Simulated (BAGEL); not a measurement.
**A workflow on singlet GaSiH4O+**

Wanted: the energy (singlet GaSiH4O+, HF/def2-SVP), then a single-point energy (doublet GaSiH4O, NEVPT2(3,3)/def2-SVP), then the energy (doublet GaSiH4O, CASPT2(3,3)/def2-SVP) of GaH4OSi. 

Program for the calculation: BAGEL 1.2.2.

### 1 Starting point

The species is GaSiH4O+ (7 atoms), meant as a singlet with charge +1. SMILES of the parent species: `[SiH3][O][GaH]`. One bond was lengthened or shortened from a relaxed shape. That shape belongs to the parent species and isn't relaxed for this state.

Bond lengths: Si1–O2 1.632 Å, O2–Ga3 1.793 Å, Si1–H4 1.264 Å, Si1–H5 1.491 Å, Si1–H6 1.488 Å, Ga3–H7 1.605 Å. Angles: Si1–O2–Ga3 142.9°, O2–Si1–H4 109.9°, O2–Si1–H5 111.5°, O2–Si1–H6 109.9°, O2–Ga3–H7 113.7°, H4–Si1–H5 108.4°, H4–Si1–H6 108.7°, H5–Si1–H6 108.3°.

### 2 The energy at HF/def2-SVP (density fitting with svp-jkfit) (run 1)

input.json reads:

```json
{ "bagel": [

{
  "title": "molecule",
  "basis": "svp",
  "df_basis": "svp-jkfit",
  "angstrom": "true",
  "geometry": [
    { "atom": "Si", "xyz": [      -1.085850,       0.452974,      -0.294620 ] },
    { "atom": "O", "xyz": [       0.102950,      -0.499126,       0.290280 ] },
    { "atom": "Ga", "xyz": [       1.793550,      -1.019526,      -0.002320 ] },
    { "atom": "H", "xyz": [      -2.099000,      -0.248300,      -0.578700 ] },
    { "atom": "H", "xyz": [      -0.652450,       1.173674,      -1.525920 ] },
    { "atom": "H", "xyz": [      -1.474450,       1.462774,       0.726180 ] },
    { "atom": "H", "xyz": [       2.342750,      -2.064726,       1.084280 ] }
  ]
},

{
  "title": "hf",
  "charge": 1
},

{
  "title": "print",
  "file": "orbitals.molden",
  "orbitals": "true"
}

]}
```

Command:

```console
$ BAGEL_NUM_THREADS=1 BAGEL input.json > input.out
```

The log of the run:

```text
* using 1 threads per process

  ===============================================================
  ===============================================================

  *** Geometry ***

  { "atom" : "Si", "xyz" : [     -2.051959,      0.855997,     -0.556751 ] },
  { "atom" : "O", "xyz" : [      0.194547,     -0.943211,      0.548550 ] },
  { "atom" : "Ga", "xyz" : [      3.389318,     -1.926625,     -0.004384 ] },
  { "atom" : "H", "xyz" : [     -3.966535,     -0.469219,     -1.093585 ] },
  { "atom" : "H", "xyz" : [     -1.232952,      2.217922,     -2.883571 ] },
  { "atom" : "H", "xyz" : [     -2.786307,      2.764242,      1.372281 ] },
  { "atom" : "H", "xyz" : [      4.427156,     -3.901767,      2.048992 ] },

  Number of auxiliary basis functions:      543

  Since a DF basis is specified, we compute 2- and 3-index integrals:
    o Being stored without compression. Storage requirement is 0.031 GB

  Number of basis functions:       84
  Number of electrons      :       57

    * METHOD: MOLECULE                             0.30

  *** RHF ***

  === Nuclear Repulsion ===
   228.0568233586

      * DIIS with orbital gradients will be used.

  === RHF iteration (svp) ===
      0      -2288.47794387          0.01857158           0.10
      1      -2288.53365172          0.01856073           0.09
      2      -2288.68209158          0.00147462           0.09
      3      -2288.68425080          0.00030419           0.09
      4      -2288.68435580          0.00010107           0.09
      5      -2288.68436936          0.00004424           0.09
      6      -2288.68437206          0.00002067           0.09
      7      -2288.68437268          0.00000665           0.09
      8      -2288.68437277          0.00000270           0.09
      9      -2288.68437278          0.00000131           0.09
     10      -2288.68437279          0.00000045           0.09
     11      -2288.68437279          0.00000015           0.09
     12      -2288.68437279          0.00000004           0.09
     13      -2288.68437279          0.00000002           0.09
     14      -2288.68437279          0.00000001           0.09
    * SCF iteration converged.

    * Permanent dipole moment:
           (   -2.376505,     0.690582,     0.630746) a.u.

    * METHOD: HF                                   1.61

    * METHOD: PRINT                                0.02

  ===============================================================
```

Wall time 2.1 s (1 thread of Arm Neoverse V1, shared host); peak memory 0.14 GiB.

### 3 Doublet neutral GaSiH4O: the energy at NEVPT2(3,3)/def2-SVP (density fitting with svp-jkfit) (run 2)

input.json reads:

```json
{ "bagel" : [

{
  "title" : "molecule",
  "basis" : "svp",
  "df_basis" : "svp-jkfit",
  "angstrom" : true,
  "geometry" : [
    { "atom" : "Si", "xyz" : [   -1.085850,    0.452974,   -0.294620 ] },
    { "atom" : "O", "xyz" : [    0.102950,   -0.499126,    0.290280 ] },
    { "atom" : "Ga", "xyz" : [    1.793550,   -1.019526,   -0.002320 ] },
    { "atom" : "H", "xyz" : [   -2.099000,   -0.248300,   -0.578700 ] },
    { "atom" : "H", "xyz" : [   -0.652450,    1.173674,   -1.525920 ] },
    { "atom" : "H", "xyz" : [   -1.474450,    1.462774,    0.726180 ] },
    { "atom" : "H", "xyz" : [    2.342750,   -2.064726,    1.084280 ] }
  ]
},
{
  "title" : "hf",
  "charge" : 1
},
{
  "title" : "casscf",
  "nstate" : 1,
  "nact" : 3,
  "nclosed" : 27,
  "nspin" : 1,
  "active" : [27, 29, 35],
  "maxiter" : 200,
  "natocc" : true
},
{
  "title" : "nevpt2",
  "nstate" : 1,
  "nact" : 3,
  "nclosed" : 27,
  "nspin" : 1,
  "active" : [27, 29, 35],
  "maxiter" : 200,
  "natocc" : true,
  "ncore" : 15
},
{
  "title" : "print",
  "file" : "orbitals.molden",
  "orbitals" : true
}

]}
```

Command:

```console
$ BAGEL_NUM_THREADS=1 BAGEL input.json > input.out
```

The log of the run:

```text
* using 1 threads per process

  ===============================================================
  ===============================================================

  *** Geometry ***

  { "atom" : "Si", "xyz" : [     -2.051959,      0.855997,     -0.556751 ] },
  { "atom" : "O", "xyz" : [      0.194547,     -0.943211,      0.548550 ] },
  { "atom" : "Ga", "xyz" : [      3.389318,     -1.926625,     -0.004384 ] },
  { "atom" : "H", "xyz" : [     -3.966535,     -0.469219,     -1.093585 ] },
  { "atom" : "H", "xyz" : [     -1.232952,      2.217922,     -2.883571 ] },
  { "atom" : "H", "xyz" : [     -2.786307,      2.764242,      1.372281 ] },
  { "atom" : "H", "xyz" : [      4.427156,     -3.901767,      2.048992 ] },

  Number of auxiliary basis functions:      543

  Since a DF basis is specified, we compute 2- and 3-index integrals:
    o Being stored without compression. Storage requirement is 0.031 GB

  Number of basis functions:       84
  Number of electrons      :       57

    * METHOD: MOLECULE                             0.30

  *** RHF ***

  === Nuclear Repulsion ===
   228.0568233586

      * DIIS with orbital gradients will be used.

  === RHF iteration (svp) ===
      0      -2288.47794387          0.01857158           0.09
      1      -2288.53365172          0.01856073           0.09
      2      -2288.68209158          0.00147462           0.09
      3      -2288.68425080          0.00030419           0.09
      4      -2288.68435580          0.00010107           0.09
      5      -2288.68436936          0.00004424           0.09
      6      -2288.68437206          0.00002067           0.09
      7      -2288.68437268          0.00000665           0.09
      8      -2288.68437277          0.00000270           0.09
      9      -2288.68437278          0.00000131           0.09
     10      -2288.68437279          0.00000045           0.09
     11      -2288.68437279          0.00000015           0.09
     12      -2288.68437279          0.00000004           0.09
     13      -2288.68437279          0.00000002           0.09
     14      -2288.68437279          0.00000001           0.09
    * SCF iteration converged.

    * Permanent dipole moment:
           (   -2.376505,     0.690582,     0.630746) a.u.

    * METHOD: HF                                   1.60

  ---------------------------
      CASSCF calculation
  ---------------------------

    ==== Active orbitals : =====
         Orbital 27
         Orbital 29
         Orbital 35
    ============================

    * nstate   :      1
    * nclosed  :     27
    * nact     :      3
    * nvirt    :     54
  === CASSCF iteration (svp) ===

    * Using the second-order algorithm

      0  0     -2288.96081167     8.93e-03      0.03

      1  0     -2288.98181345     4.24e-04      0.53

      2  0     -2288.98240981     1.01e-04      0.48

      3  0     -2288.98312159     1.25e-04      0.44

      4  0     -2288.98506583     2.46e-04      0.46

      5  0     -2288.99006160     7.10e-04      0.45

      6  0     -2288.99145003     1.37e-04      0.56

      7  0     -2288.99147242     1.12e-05      0.54

      8  0     -2288.99147265     3.26e-06      0.52

      9  0     -2288.99147266     7.73e-07      0.59

     10  0     -2288.99147266     1.68e-07      0.60

     11  0     -2288.99147266     3.52e-08      0.55

     12  0     -2288.99147266     7.30e-09      0.48

    * Second-order optimization converged. *

     guess   0:   closed 1..                  open .1.

  === FCI iteration ===

      0  0     -2288.98134071     4.66e-02      0.00
      1  0     -2288.99146938     6.36e-04      0.00
      2  0     -2288.99147265     3.25e-05      0.00
      3  0     -2288.99147266     1.79e-06      0.00
      4  0     -2288.99147266     2.21e-07      0.00
      5  0     -2288.99147266     9.74e-09      0.00
      6  0     -2288.99147266     4.39e-10      0.00
      7  0 *   -2288.99147266     9.24e-16      0.00

     * ci vector, state   0, <S^2> = 0.7500
       2a.    -0.9973844857
       .a2    -0.0722421519

    * METHOD: CASSCF                               6.44

    * freezing 15 orbitals

  === DF-NEVPT2 calculation ===

    * 3-index integral transformation done
    * assembly done

      NEVPT2 correlation energy:   -0.4683424616      0.18

          (+0)     -0.4094906077
          (+0)'    -0.0053592739
          (+1)     -0.0135705959
          (+1)'    -0.0000089790
          (+2)     -0.0001557593
          (-1)     -0.0277102452
          (-1)'    -0.0000276220
          (-2)     -0.0120193785

      NEVPT2 total energy:       -2289.4598151214

    * METHOD: NEVPT2                               0.34

    * METHOD: PRINT                                0.02

  ===============================================================
```

Wall time 9 s (1 thread of Arm Neoverse V1, shared host); peak memory 0.14 GiB.

### 4 Doublet neutral GaSiH4O: the energy at CASPT2(3,3)/def2-SVP (density fitting with svp-jkfit) (run 3)

calc.json reads:

```json
{ "bagel": [

{
  "title": "molecule",
  "basis": "svp",
  "df_basis": "svp-jkfit",
  "angstrom": true,
  "geometry": [
    { "atom": "Si", "xyz": [      -1.085850,       0.452974,      -0.294620 ] },
    { "atom": "O", "xyz": [       0.102950,      -0.499126,       0.290280 ] },
    { "atom": "Ga", "xyz": [       1.793550,      -1.019526,      -0.002320 ] },
    { "atom": "H", "xyz": [      -2.099000,      -0.248300,      -0.578700 ] },
    { "atom": "H", "xyz": [      -0.652450,       1.173674,      -1.525920 ] },
    { "atom": "H", "xyz": [      -1.474450,       1.462774,       0.726180 ] },
    { "atom": "H", "xyz": [       2.342750,      -2.064726,       1.084280 ] }
  ]
},

{
  "title": "hf",
  "charge": 1
},

{
  "title": "casscf",
  "nstate": 1,
  "nact": 3,
  "nclosed": 27,
  "nspin": 1,
  "active": [27, 29, 35],
  "maxiter": 200,
  "natocc": true
},

{
  "title": "print",
  "file": "orbitals.molden",
  "orbitals": true
},

{
  "title": "smith",
  "method": "caspt2",
  "ms": true,
  "xms": true,
  "sssr": true,
  "shift": 0.2,
  "shift_imag": true,
  "ncore": 15
}

]}
```

Command:

```console
$ BAGEL_NUM_THREADS=1 BAGEL calc.json > calc.out
```

The log of the run:

```text
* using 1 threads per process

  ===============================================================
  ===============================================================

  *** Geometry ***

  { "atom" : "Si", "xyz" : [     -2.051959,      0.855997,     -0.556751 ] },
  { "atom" : "O", "xyz" : [      0.194547,     -0.943211,      0.548550 ] },
  { "atom" : "Ga", "xyz" : [      3.389318,     -1.926625,     -0.004384 ] },
  { "atom" : "H", "xyz" : [     -3.966535,     -0.469219,     -1.093585 ] },
  { "atom" : "H", "xyz" : [     -1.232952,      2.217922,     -2.883571 ] },
  { "atom" : "H", "xyz" : [     -2.786307,      2.764242,      1.372281 ] },
  { "atom" : "H", "xyz" : [      4.427156,     -3.901767,      2.048992 ] },

  Number of auxiliary basis functions:      543

  Since a DF basis is specified, we compute 2- and 3-index integrals:
    o Being stored without compression. Storage requirement is 0.031 GB

  Number of basis functions:       84
  Number of electrons      :       57

    * METHOD: MOLECULE                             0.30

  *** RHF ***

  === Nuclear Repulsion ===
   228.0568233586

      * DIIS with orbital gradients will be used.

  === RHF iteration (svp) ===
      0      -2288.47794387          0.01857158           0.09
      1      -2288.53365172          0.01856073           0.09
      2      -2288.68209158          0.00147462           0.09
      3      -2288.68425080          0.00030419           0.09
      4      -2288.68435580          0.00010107           0.09
      5      -2288.68436936          0.00004424           0.09
      6      -2288.68437206          0.00002067           0.09
      7      -2288.68437268          0.00000665           0.09
      8      -2288.68437277          0.00000270           0.09
      9      -2288.68437278          0.00000131           0.09
     10      -2288.68437279          0.00000045           0.09
     11      -2288.68437279          0.00000015           0.09
     12      -2288.68437279          0.00000004           0.09
     13      -2288.68437279          0.00000002           0.09
     14      -2288.68437279          0.00000001           0.09
    * SCF iteration converged.

    * Permanent dipole moment:
           (   -2.376505,     0.690582,     0.630746) a.u.

    * METHOD: HF                                   1.58

  ---------------------------
      CASSCF calculation
  ---------------------------

    ==== Active orbitals : =====
         Orbital 27
         Orbital 29
         Orbital 35
    ============================

    * nstate   :      1
    * nclosed  :     27
    * nact     :      3
    * nvirt    :     54
  === CASSCF iteration (svp) ===

    * Using the second-order algorithm

      0  0     -2288.96081167     8.93e-03      0.03

      1  0     -2288.98181345     4.24e-04      0.52

      2  0     -2288.98240981     1.01e-04      0.48

      3  0     -2288.98312159     1.25e-04      0.44

      4  0     -2288.98506583     2.46e-04      0.45

      5  0     -2288.99006160     7.10e-04      0.44

      6  0     -2288.99145003     1.37e-04      0.56

      7  0     -2288.99147242     1.12e-05      0.54

      8  0     -2288.99147265     3.26e-06      0.53

      9  0     -2288.99147266     7.73e-07      0.59

     10  0     -2288.99147266     1.68e-07      0.61

     11  0     -2288.99147266     3.52e-08      0.54

     12  0     -2288.99147266     7.30e-09      0.48

    * Second-order optimization converged. *

     guess   0:   closed 1..                  open .1.

  === FCI iteration ===

      0  0     -2288.98134071     4.66e-02      0.00
      1  0     -2288.99146938     6.36e-04      0.00
      2  0     -2288.99147265     3.25e-05      0.00
      3  0     -2288.99147266     1.79e-06      0.00
      4  0     -2288.99147266     2.21e-07      0.00
      5  0     -2288.99147266     9.74e-09      0.00
      6  0     -2288.99147266     4.39e-10      0.00
      7  0 *   -2288.99147266     9.24e-16      0.00

     * ci vector, state   0, <S^2> = 0.7500
       2a.    -0.9973844857
       .a2    -0.0722421519

    * METHOD: CASSCF                               6.42

    * METHOD: PRINT                                0.02

  === SMITH program ===

    * freezing 15 orbitals

    * Approximate memory requirement for SMITH calulation per MPI process:
      o Storage requirement for T-amplitude, lambda, and residual is 0.02 GB
      o Storage requirement for MO integrals is 0.01 GB
    * Calculating and saving rdm4f

    * Zeroth order energy : state  0       -1.2443639343

    * CASPT2 iteration is performed using orthogonal basis

      -------------------------------------------  CASPT2 iteration  ---------------------------------------------------
       #      aibj      arbs      arbi      airj      risj      airs      arst      rist         Etot      error   time
      ------------------------------------------------------------------------------------------------------------------

       0  -0.40915  -0.01446  -0.02912  -0.01538  -0.00024  -0.00517  -0.00003  -0.00001   -0.4735477  0.0012716   0.09
       1  -0.40945  -0.01452  -0.02919  -0.01560  -0.00027  -0.00527  -0.00003  -0.00001   -0.4743477  0.0002519   0.08
       2  -0.40946  -0.01452  -0.02921  -0.01561  -0.00027  -0.00526  -0.00003  -0.00001   -0.4743779  0.0000637   0.08
       3  -0.40946  -0.01452  -0.02921  -0.01561  -0.00027  -0.00526  -0.00003  -0.00001   -0.4743794  0.0000149   0.08
       4  -0.40946  -0.01452  -0.02921  -0.01561  -0.00027  -0.00526  -0.00003  -0.00001   -0.4743795  0.0000032   0.08
       5  -0.40946  -0.01452  -0.02921  -0.01561  -0.00027  -0.00526  -0.00003  -0.00001   -0.4743795  0.0000006   0.08

      ------------------------------------------------------------------------------------------------------------------

    * CASPT2 energy : state  0    -2289.4680296415
        w/o shift correction      -2289.4658521491
        reference weight              0.8783512719

    * METHOD: SMITH                                0.76

  ===============================================================
```

Wall time 9.3 s (1 thread of Arm Neoverse V1, shared host); peak memory 0.19 GiB.

### 5 What came out

| quantity | value |
| --- | --- |
| run 1, HF/def2-SVP: total energy | -2288.68437 Eh |
| run 1, HF/def2-SVP: HOMO energy | -16.29 eV |
| run 1, HF/def2-SVP: LUMO energy | -7.49 eV |
| run 1, HF/def2-SVP: HOMO–LUMO gap | 8.80 eV |
| doublet neutral GaSiH4O, run 2: total energy | -2289.45982 Eh |
| doublet neutral GaSiH4O, run 3: total energy | -2289.46803 Eh |
